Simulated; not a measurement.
# CsAs7: what a guessed cell relaxes into, part 2 of 4

The task: take a trial cell of CsAs7 to zero force and stress.

DFT PBE, scalar-relativistic, plane waves, PAW. Earlier steps stand in the parts before.

## (3) A loose first relaxation

Contents of input.yaml:

```yaml
crystal:
  lattice:
    - [6.00013366, 0.0, 0.0]
    - [0.0, 6.00013366, 0.0]
    - [0.0, 0.0, 6.00013366]
  atoms:
    - { symbol: Cs, position: [0.0, 0.0, 0.0] }
    - { symbol: As, position: [0.5, 0.5, 0.5] }
    - { symbol: As, position: [0.5, 0.0, 0.0] }
    - { symbol: As, position: [0.0, 0.5, 0.0] }
    - { symbol: As, position: [0.0, 0.0, 0.5] }
    - { symbol: As, position: [0.0, 0.5, 0.5] }
    - { symbol: As, position: [0.5, 0.0, 0.5] }
    - { symbol: As, position: [0.5, 0.5, 0.0] }
basis:
  ecutwfc: 420
kpoints:
  mp_grid: { grid: [4, 4, 4] }
hamiltonian:
  xc: pbe
scf:
  occupations: { method: gaussian, width: 0.1 }
  lower_state_search: "off"
output:
  forces: true
  stress: true
  eigenvalues: true
relax:
  adjacent_minimum: "off"
  f_tol: 0.04
  max_steps: 70
  cell: { stress_tol: 0.4 }
```

Run with:

```sh
$ dft run input.yaml --threads 1 --pin off --max-ram 2048MiB --backend cpu --events-out ev --progress --plain --runs-dir out
```

The program printed:

```text
Warning: RAYON_NUM_THREADS=1 ignored (pool sized by the plan → 1); use --threads N
Engine: dft, x86_64-unknown-linux-gnu
Pseudopotentials: kind: paw
Pseudopotential: Cs, paw, valence charge 9, recommended cutoff 420 eV (normal), Cs.paw
Pseudopotential: As, paw, valence charge 15, recommended cutoff 420 eV (normal), As.paw
Functional definition: PBE
  parameter kappa = 0.804
  parameter beta = 0.06672455060314922
  exchange = pbe_x(kappa = kappa, mu = beta*pi^2/3)
  correlation = pbe_c(beta = beta)
Crystal: 8 atoms, lattice volume = 216.014 Å³
Basis set: ecut = 420 eV, 4169 PW (Γ), exchange–correlation on 90×90×90 points (8 copies of the dense FFT grid, shifted against one another)
Bands: 69, of which v1, the nominal top of the filled ones, is band 57 counted from 1 (56 counted from 0)
Symmetry: 48 space group operations
Space group: Pm-3m (ITA 221), of the structure as read, at distance tolerance 6.0e-5 Å
k-points: 10 of 64
Non-local potential: Cs, projectors of the file, l = 0: 3, l = 1: 2, l = 2: 2, l = 3: 2
Non-local potential: As, projectors of the file, l = 0: 2, l = 1: 2, l = 2: 3, l = 3: 1
PAW form: soft (Blöchl's): semilocal exchange-correlation on the pseudo side does not see the compensation charge
PAW one-centre angular grid: Cs, 194 points (default); XC on 64 Gauss nodes
PAW one-centre angular grid: As, 590 points (default); XC on 64 Gauss nodes
Initial density: superposition of atomic densities (neutral atoms: chi_scale 0, normalization atom), corrected by the library's trained network
Initial wavefunctions: pseudopotential atomic-orbital guess
Functional: x = pbe(κ = 0.804, μ = 0.2195149727645171), c = pbe(β = 0.06672455060314922)
SCF iter   1: F=—  HF=-39658.830844 eV  |F-HF|=—  |Δ(HF+E_count)|=         —  Δρ=9.11e-3  dr2=7.13e-1  ethr=1.77e-3  ⟨swp⟩=7.0  Hψ=2499  notcnv=0  defer=3
preconditioner: auto → LDOS  [metal: Δε(μ)=0.074 eV  Ē_g=8.243 eV  σ=0.100 eV  W_gap=0.38  n_scr=56 (ndim 8)  ℏωp=16.4 eV  f_vac=0.016  D(μ)=9.15/eV (n_scr^D=80)  β→1.0]
SCF iter   2: F=—  HF=-39658.750133 eV  |F-HF|=—  |Δ(HF+E_count)|=   8.07e-2  Δρ=5.60e-3  dr2=1.15e-1  ethr=6.25e-4  ⟨swp⟩=2.0  Hψ=876  notcnv=0  defer=35
SCF iter   3: F=—  HF=-39658.738986 eV  |F-HF|=—  |Δ(HF+E_count)|=   1.11e-2  Δρ=9.78e-4  dr2=6.38e-3  ethr=1.01e-4  ⟨swp⟩=1.7  Hψ=689  notcnv=0  defer=35
SCF iter   4: F=—  HF=-39658.737949 eV  |F-HF|=—  |Δ(HF+E_count)|=   1.04e-3  Δρ=5.43e-4  dr2=1.72e-3  ethr=5.60e-6  ⟨swp⟩=1.6  Hψ=663  notcnv=0  defer=35
SCF iter   5: F=—  HF=-39658.737607 eV  |F-HF|=—  |Δ(HF+E_count)|=   3.42e-4  Δρ=3.20e-4  dr2=3.33e-4  ethr=1.51e-6  ⟨swp⟩=2.1  Hψ=838  notcnv=0  defer=35
SCF iter   6: F=—  HF=-39658.737557 eV  |F-HF|=—  |Δ(HF+E_count)|=   5.02e-5  Δρ=1.60e-4  dr2=1.26e-4  ethr=2.92e-7  ⟨swp⟩=2.0  Hψ=1061  notcnv=0  defer=35
SCF iter   7: F=—  HF=-39658.737526 eV  |F-HF|=—  |Δ(HF+E_count)|=   3.11e-5  Δρ=4.54e-5  dr2=1.12e-5  ethr=1.11e-7  ⟨swp⟩=2.0  Hψ=1070  notcnv=0  defer=35
SCF iter   8: F=—  HF=-39658.737509 eV  |F-HF|=—  |Δ(HF+E_count)|=   1.70e-5  Δρ=1.01e-5  dr2=3.90e-7  ethr=9.80e-9  ⟨swp⟩=2.0  Hψ=790  notcnv=0  defer=29
SCF iter   9: F=-39658.737509 eV  HF=-39658.737509 eV  |F-HF|=5.25e-8  |Δ(HF+E_count)|=   1.30e-7  Δρ=3.73e-6  dr2=6.48e-8  ethr=8.77e-11  ⟨swp⟩=9.3  Hψ=3084  notcnv=0
SCF 1 converged in 9 iterations: F = -39658.737509 eV  dr2 = 6.48e-8
relax step   1: F+E_penalty+E_count = -39658.73750910 eV  Δ(F+E_penalty+E_count) = +0.000e0 eV  max|allowed force component| = 2.523e-30 eV/Å  Δτ_max = 0.0000 Å  P = -4.102 GPa  Ω = 216.014 Å³  (9 SCF iters, dr2 threshold 1.00e-7 eV, accepted)
Crystal: 8 atoms, lattice volume = 188.504 Å³
Basis set: ecut = 420 eV, 3743 PW (Γ), exchange–correlation on 90×90×90 points (8 copies of the dense FFT grid, shifted against one another)
Initial density: handed on by an earlier stage of this run
Initial wavefunctions: those handed on with the density
iter 1 solved again at ethr=3.42e-4 eV; its pass at ethr=3.10e-3 eV (dr2=3.90e-1 eV) is discarded
SCF iter   1: F=—  HF=-39659.026451 eV  |F-HF|=—  |Δ(HF+E_count)|=         —  Δρ=7.19e-3  dr2=3.91e-1  ethr=3.42e-4  ⟨swp⟩=1.2  Hψ=3052  notcnv=0
preconditioner: auto → Kerker (q_TF=auto, 2.509 Å⁻¹)  [metal: Δε(μ)=0.025 eV  Ē_g=8.826 eV  σ=0.100 eV  W_gap=0.14  n_scr=56 (ndim 8)  ℏωp=17.5 eV  f_vac=0.000  D(μ)=9.83/eV (n_scr^D=80)]
SCF iter   2: F=—  HF=-39658.995380 eV  |F-HF|=—  |Δ(HF+E_count)|=   3.11e-2  Δρ=4.43e-3  dr2=1.56e-1  ethr=3.42e-4  ⟨swp⟩=1.0  Hψ=690  notcnv=0
SCF iter   3: F=—  HF=-39658.977654 eV  |F-HF|=—  |Δ(HF+E_count)|=   1.77e-2  Δρ=1.00e-3  dr2=2.22e-3  ethr=1.37e-4  ⟨swp⟩=1.0  Hψ=690  notcnv=0
SCF iter   4: F=—  HF=-39658.977315 eV  |F-HF|=—  |Δ(HF+E_count)|=   3.40e-4  Δρ=5.33e-4  dr2=6.16e-4  ethr=1.94e-6  ⟨swp⟩=2.0  Hψ=1126  notcnv=0
SCF iter   5: F=—  HF=-39658.977336 eV  |F-HF|=—  |Δ(HF+E_count)|=   2.11e-5  Δρ=1.91e-4  dr2=1.41e-4  ethr=5.40e-7  ⟨swp⟩=2.0  Hψ=1044  notcnv=0
SCF iter   6: F=—  HF=-39658.977370 eV  |F-HF|=—  |Δ(HF+E_count)|=   3.38e-5  Δρ=5.09e-5  dr2=7.25e-6  ethr=1.24e-7  ⟨swp⟩=2.0  Hψ=891  notcnv=0
SCF iter   7: F=—  HF=-39658.977374 eV  |F-HF|=—  |Δ(HF+E_count)|=   4.33e-6  Δρ=1.68e-5  dr2=1.08e-6  ethr=6.36e-9  ⟨swp⟩=2.0  Hψ=1266  notcnv=0
SCF iter   8: F=-39658.977373 eV  HF=-39658.977374 eV  |F-HF|=1.14e-7  |Δ(HF+E_count)|=   3.46e-7  Δρ=6.72e-6  dr2=1.97e-7  ethr=7.02e-10  ⟨swp⟩=6.0  Hψ=2870  notcnv=0
SCF 2 converged in 8 iterations: F = -39658.977373 eV  dr2 = 1.97e-7
relax step   2: F+E_penalty+E_count = -39658.97737341 eV  Δ(F+E_penalty+E_count) = -2.399e-1 eV  max|allowed force component| = 3.386e-30 eV/Å  Δτ_max = 0.0000 Å  P = +2.133 GPa  Ω = 188.504 Å³  energy of the carried Pulay correction = +2.756e-3 eV  (8 SCF iters, dr2 threshold 8.00e-7 eV, accepted)
Crystal: 8 atoms, lattice volume = 197.090 Å³
Basis set: ecut = 420 eV, 3887 PW (Γ), exchange–correlation on 90×90×90 points (8 copies of the dense FFT grid, shifted against one another)
iter 1 solved again at ethr=4.64e-5 eV; its pass at ethr=3.10e-3 eV (dr2=5.28e-2 eV) is discarded
SCF iter   1: F=—  HF=-39659.027542 eV  |F-HF|=—  |Δ(HF+E_count)|=         —  Δρ=2.59e-3  dr2=5.28e-2  ethr=4.64e-5  ⟨swp⟩=1.2  Hψ=2969  notcnv=0
preconditioner: auto → Kerker (q_TF=auto, 2.490 Å⁻¹)  [metal: Δε(μ)=0.023 eV  Ē_g=8.606 eV  σ=0.100 eV  W_gap=0.13  n_scr=56 (ndim 8)  ℏωp=17.1 eV  f_vac=0.006  D(μ)=13.72/eV (n_scr^D=146)]
SCF iter   2: F=—  HF=-39659.023675 eV  |F-HF|=—  |Δ(HF+E_count)|=   3.87e-3  Δρ=1.54e-3  dr2=1.95e-2  ethr=4.64e-5  ⟨swp⟩=1.0  Hψ=690  notcnv=0
SCF iter   3: F=—  HF=-39659.021659 eV  |F-HF|=—  |Δ(HF+E_count)|=   2.02e-3  Δρ=3.44e-4  dr2=5.46e-4  ethr=1.71e-5  ⟨swp⟩=1.0  Hψ=690  notcnv=0
SCF iter   4: F=—  HF=-39659.021612 eV  |F-HF|=—  |Δ(HF+E_count)|=   4.72e-5  Δρ=1.68e-4  dr2=6.98e-5  ethr=4.79e-7  ⟨swp⟩=2.1  Hψ=1115  notcnv=0
SCF iter   5: F=—  HF=-39659.021622 eV  |F-HF|=—  |Δ(HF+E_count)|=   1.01e-5  Δρ=5.99e-5  dr2=1.13e-5  ethr=6.12e-8  ⟨swp⟩=2.0  Hψ=1109  notcnv=0
SCF iter   6: F=—  HF=-39659.021628 eV  |F-HF|=—  |Δ(HF+E_count)|=   6.87e-6  Δρ=1.79e-5  dr2=1.23e-6  ethr=9.90e-9  ⟨swp⟩=2.0  Hψ=902  notcnv=0
SCF iter   7: F=-39659.021629 eV  HF=-39659.021629 eV  |F-HF|=2.19e-7  |Δ(HF+E_count)|=   4.25e-7  Δρ=5.16e-6  dr2=7.89e-8  ethr=7.02e-10  ⟨swp⟩=5.3  Hψ=2787  notcnv=0
SCF 3 converged in 7 iterations: F = -39659.021629 eV  dr2 = 7.89e-8
relax step   3: F+E_penalty+E_count = -39659.02162870 eV  Δ(F+E_penalty+E_count) = -4.426e-2 eV  max|allowed force component| = 9.992e-30 eV/Å  Δτ_max = 0.0000 Å  P = -0.348 GPa  Ω = 197.090 Å³  energy of the carried Pulay correction = +1.857e-3 eV  (7 SCF iters, dr2 threshold 8.00e-7 eV, accepted)
Basis set: ecut = 420 eV, 3887 PW (Γ), exchange–correlation on 80×80×80 points (8 copies of the dense FFT grid, shifted against one another)
Initial wavefunctions: pseudopotential atomic-orbital guess (no wavefunctions were taken with the density)
iter 1 solved again at ethr=7.12e-7 eV; its pass at ethr=3.10e-3 eV (dr2=8.11e-4 eV) is discarded
SCF iter   1: F=—  HF=-39659.019881 eV  |F-HF|=—  |Δ(HF+E_count)|=         —  Δρ=3.75e-5  dr2=8.34e-7  ethr=7.12e-7  ⟨swp⟩=2.9  Hψ=4000  notcnv=0
eigensolver tolerance schedule: the retry pair's looser diagonalisation over-reported the residual by 971.68 of it (diagonalisation noise at 0.29 of the residual, at the tolerance the schedule requests for it); recorded, not acted on — ethr = c·dr2/N_el stays at c = 1.0e-1
preconditioner: auto → Kerker (q_TF=auto, 2.490 Å⁻¹)  [metal: Δε(μ)=0.028 eV  Ē_g=8.605 eV  σ=0.100 eV  W_gap=0.16  n_scr=56 (ndim 8)  ℏωp=17.1 eV  f_vac=0.004  D(μ)=13.28/eV (n_scr^D=146)]
SCF iter   2: F=—  HF=-39659.019967 eV  |F-HF|=—  |Δ(HF+E_count)|=   8.62e-5  Δρ=3.03e-5  dr2=8.94e-7  ethr=7.32e-10  ⟨swp⟩=2.3  Hψ=1274  notcnv=0
SCF iter   3: F=—  HF=-39659.019967 eV  |F-HF|=—  |Δ(HF+E_count)|=   2.86e-7  Δρ=1.48e-5  dr2=2.37e-7  ethr=7.32e-10  ⟨swp⟩=1.2  Hψ=722  notcnv=0
SCF iter   4: F=—  HF=-39659.019967 eV  |F-HF|=—  |Δ(HF+E_count)|=   4.08e-8  Δρ=1.72e-6  dr2=5.34e-9  ethr=2.08e-10  ⟨swp⟩=2.0  Hψ=906  notcnv=0
iter 5 did not close the SCF: its close was put off for the readings that it lacked (scf_convergence_deferred on its scf_iter line)
SCF iter   5: F=-39659.019967 eV  HF=-39659.019967 eV  |F-HF|=2.91e-11  |Δ(HF+E_count)|=  7.86e-10  Δρ=3.67e-7  dr2=3.85e-10  ethr=4.68e-12  ⟨swp⟩=2.0  Hψ=1270  notcnv=0
SCF iter   6: F=-39659.019967 eV  HF=-39659.019967 eV  |F-HF|=7.28e-12  |Δ(HF+E_count)|=  1.02e-10  Δρ=1.24e-7  dr2=5.62e-11  ethr=1.00e-12  ⟨swp⟩=1.7  Hψ=2081  notcnv=0
SCF 4 converged in 6 iterations: F = -39659.019967 eV  dr2 = 5.62e-11
relax step   4: F+E_penalty+E_count = -39659.01996730 eV  Δ(F+E_penalty+E_count) = +1.661e-3 eV  max|allowed force component| = 1.362e-29 eV/Å  Δτ_max = 0.0000 Å  P = -0.351 GPa  Ω = 197.090 Å³  stress off target by 3.51e-1 GPa  SCF on the basis re-selected at this cell (its energy is not comparable with the rows above)  (6 SCF iters)
basis re-selected at this cell: Δ(F+E_penalty+E_count) = +1.661e-3 eV, ΔP = -0.003 GPa vs the last step (what re-selecting the basis moved, of the pressure what is left beyond the Pulay correction that the steps carried, after the strain that the cell walked since its last selection, with what the two solves' SCF thresholds leave and, on support functions, any second-order correction that the steps lacked; it is no measure of the basis error at this ecutwfc). The dense FFT grid was sized anew with the basis: this SCF ran on 40×40×40 points, the steps before it on 45×45×45, so part of this shift can come from that change (see relax.cell in the input reference). This SCF's stress stands 3.51e-1 GPa from its target on what of the cell is left free (relax.cell.stress_tol is 4.00e-1 GPa) and its largest allowed force component is 1.36e-29 eV/Å (relax.f_tol is 4.00e-2 eV/Å): within both
SCF converged after 6 iterations
Free energy (F): -39659.019967 eV
Harris-Foulkes:  -39659.019967 eV  (|F-HF|=7.28e-12)
Internal energy: -39658.953542 eV  (E = F + TS)
E sigma→0 (E₀):  -39658.986755 eV
Entropy (-TS):   -0.066425 eV (-8.303 meV/atom)
Fermi energy:    8.944335 eV
--- Per-component energies (eV) ---
  E_band       = -1753.991160
  E_kinetic    = 854.420518
  E_local      = -12551.798129  (includes V_loc(G=0)·N_el)
  E_nonlocal   = -4665.848821
  E_hartree    = 6836.374809
  E_xc         = -725.372018
  E_vxc        = -676.406584  (∫ρ·V_xc dr)
  E_paw        = -17907.142817  (= ΣΔE_a)
  E_vpaw       = 1612.892025  (= ΣTr[D̂ρ^β])
  E_aug_tail   = 0.000065  (compensation charges beyond the density's cutoff)
  E_ewald      = -11499.587148
  E_smearing   = -0.066425  (= −TS)
  E_closure    = -0.000000  (closes the sum)
  Σ components = -39659.019967   (vs F -39659.019967, Δ=0.00e0)
--- Forces (eV/Å), atoms counted from 1 ---
  atom   1  Cs     0.00000000    -0.00000000    -0.00000000
  atom   2  As    -0.00000000     0.00000000     0.00000000
  atom   3  As     0.00000000    -0.00000000    -0.00000000
  atom   4  As     0.00000000    -0.00000000    -0.00000000
  atom   5  As     0.00000000     0.00000000     0.00000000
  atom   6  As     0.00000000    -0.00000000    -0.00000000
  atom   7  As     0.00000000     0.00000000     0.00000000
  atom   8  As    -0.00000000    -0.00000000    -0.00000000
  max |Σ_I F_I| component: 2.56e-29 eV/Å
--- Stress (GPa, compression-positive) ---
       -0.350796      -0.000000       0.000000
       -0.000000      -0.350796      -0.000000
        0.000000      -0.000000      -0.350796
  P = ⅓ Tr σ = -0.3508 GPa (-3.508 kbar)
--- Band table (eV; the first three rows and the last of 10) ---
  k-point 0: bands = ["-26.9034", "-26.9030", "-26.9030", "-26.9014", "-26.9014", "-26.9014", "-26.8889", "-26.8889", "-26.8889", "-26.8879", "-26.8879", "-26.8871", "-26.8871", "-26.8871", "-26.8840", "-26.7115", "-26.7115", "-26.7115", "-26.7081", "-26.7081", "-26.4612", "-26.4612", "-26.4610", "-26.4610", "-26.4610", "-26.4591", "-26.4546", "-26.4523", "-26.4523", "-26.4511", "-26.4511", "-26.4511", "-26.4500", "-26.4500", "-26.4500", "-12.3908", "-3.7931", "-2.0363", "-2.0363", "-0.7399", "-0.1140", "-0.1140", "-0.1140", "0.2389", "0.2389", "2.2695", "4.3154", "4.3154", "4.3154", "5.6504", "5.6504", "5.6504", "7.0062", "7.0062", "7.0062", "10.3773", "10.3773", "10.3773", "11.5143", "11.5143", "11.5143", "12.9770", "12.9770", "12.9770", "13.9029", "13.9029", "13.9029", "14.6040", "14.6040"]
  k-point 1: bands = ["-26.9032", "-26.9028", "-26.9026", "-26.9014", "-26.9013", "-26.9013", "-26.8889", "-26.8885", "-26.8885", "-26.8877", "-26.8872", "-26.8872", "-26.8871", "-26.8865", "-26.8839", "-26.7116", "-26.7116", "-26.7115", "-26.7095", "-26.7081", "-26.4616", "-26.4611", "-26.4610", "-26.4610", "-26.4610", "-26.4597", "-26.4544", "-26.4526", "-26.4524", "-26.4511", "-26.4509", "-26.4509", "-26.4502", "-26.4502", "-26.4500", "-12.3858", "-3.6800", "-2.4386", "-1.8110", "-1.1309", "-0.2820", "-0.0891", "-0.0891", "0.0148", "1.0310", "1.8730", "4.3749", "4.3749", "5.3160", "5.5266", "5.5266", "6.6903", "6.7317", "6.7317", "7.8922", "8.9643", "10.3249", "10.3249", "11.0206", "11.7085", "12.0126", "12.4579", "12.4579", "12.9987", "12.9987", "13.3916", "13.8627", "13.8627", "13.8916"]
  k-point 2: bands = ["-26.9031", "-26.9025", "-26.9021", "-26.9014", "-26.9013", "-26.9013", "-26.8889", "-26.8879", "-26.8879", "-26.8877", "-26.8877", "-26.8876", "-26.8871", "-26.8850", "-26.8838", "-26.7117", "-26.7117", "-26.7115", "-26.7109", "-26.7081", "-26.4621", "-26.4611", "-26.4611", "-26.4610", "-26.4608", "-26.4605", "-26.4541", "-26.4530", "-26.4525", "-26.4511", "-26.4506", "-26.4506", "-26.4505", "-26.4505", "-26.4500", "-12.3808", "-3.5494", "-2.7017", "-1.5297", "-1.1944", "-1.1426", "-0.0637", "-0.0637", "0.5031", "0.7460", "2.3633", "4.4260", "4.4260", "5.4550", "5.4550", "6.4444", "6.4444", "6.6186", "7.7602", "8.5666", "9.0760", "9.1043", "10.3152", "10.3152", "10.4844", "10.7614", "12.0146", "12.9768", "12.9768", "13.2269", "13.8732", "13.8732", "14.2718", "14.2718"]
  k-point 9: bands = ["-26.9014", "-26.9014", "-26.9014", "-26.9014", "-26.9011", "-26.9011", "-26.8877", "-26.8877", "-26.8877", "-26.8875", "-26.8875", "-26.8875", "-26.8832", "-26.8832", "-26.8832", "-26.7123", "-26.7123", "-26.7120", "-26.7120", "-26.7120", "-26.4623", "-26.4623", "-26.4623", "-26.4614", "-26.4611", "-26.4611", "-26.4536", "-26.4536", "-26.4536", "-26.4507", "-26.4507", "-26.4507", "-26.4505", "-26.4505", "-26.4505", "-12.3621", "-2.3704", "-2.3704", "-2.3704", "-1.6707", "-1.6707", "-1.6707", "-1.5400", "2.0184", "2.0184", "2.0184", "7.1202", "7.5942", "7.5942", "8.4853", "8.4853", "8.4853", "8.5323", "8.5323", "8.5323", "8.6182", "8.6182", "8.6298", "8.6298", "8.6298", "8.8120", "8.8120", "8.8120", "8.8910", "8.8910", "8.8910", "8.9769", "17.0467", "17.0467"]
--- Relaxed structure (3 steps of the walk, 3 accepted, 1 SCFs on fresh bases) ---
  F+E_penalty+E_count = -39659.01996730 eV   max|allowed force component| = 1.362e-29 eV/Å   (the final SCF, on the basis selected at the relaxed cell)
  cell:  # Å, volume = 197.0902 Å³
    - [5.819535485169315, 1.0913603018194337e-33, -6.419766481290786e-34]
    - [1.6049416203226967e-33, 5.819535485169315, 0.0]
    - [-1.1555579666323415e-33, 0.0, 5.819535485169315]
  atoms:
    - { symbol: Cs, position: [-2.0473159184648787e-46, 9.303389733462292e-48, 8.66669196825088e-48] }
    - { symbol: As, position: [0.49999999999999994, 0.49999999999999994, 0.49999999999999994] }
    - { symbol: As, position: [0.49999999999999994, 2.309268709519657e-48, -1.0584148251965095e-48] }
    - { symbol: As, position: [-5.820212432696765e-47, 0.49999999999999994, -1.6725195026449065e-48] }
    - { symbol: As, position: [-6.560033704450285e-47, 2.9174061779090135e-48, 0.49999999999999994] }
    - { symbol: As, position: [-2.8224395338573586e-48, 0.49999999999999994, 0.49999999999999994] }
    - { symbol: As, position: [0.49999999999999994, -1.3812848021756467e-47, 0.49999999999999994] }
    - { symbol: As, position: [0.49999999999999994, 0.49999999999999994, -3.495976240800592e-48] }
```

Run time: 39 s. Hardware: 1 thread of Intel Xeon Platinum 8488C (Sapphire Rapids), shared host; peak memory 0.6 GiB.

Step by step:

| step | energy from step 1 (eV/cell) | largest force component (eV/Å) | pressure (GPa) | volume (Å³) |
| --- | --- | --- | --- | --- |
| 1 | 0.0000 | 0.0000 | -4.10 | 216.01 |
| 2 | -0.2399 | 0.0000 | 2.13 | 188.50 |
| 3 | -0.2841 | 0.0000 | -0.35 | 197.09 |
| 4 | -0.2825 | 0.0000 | -0.35 | 197.09 |

Step 1 is the start. Step 4 repeats the geometry before it on a plane-wave basis chosen anew for that cell, so its energy need not be comparable with the rows above.

|  | before | after | change |
| --- | --- | --- | --- |
| a (Å) | 6.000 | 5.820 | -3.0 % |
| b (Å) | 6.000 | 5.820 | -3.0 % |
| c (Å) | 6.000 | 5.820 | -3.0 % |
| volume (Å³/atom) | 27.00 | 24.64 | -8.8 % |
| shortest distance (Å) | 3.000 | 2.910 | -3.0 % |
| space group (0.01 Å) | Pm-3m | Pm-3m | same |

Forces and stress were held to the start's 48 operations: a distortion of lower symmetry was not tested.

(Continued in part 3 of 4.)
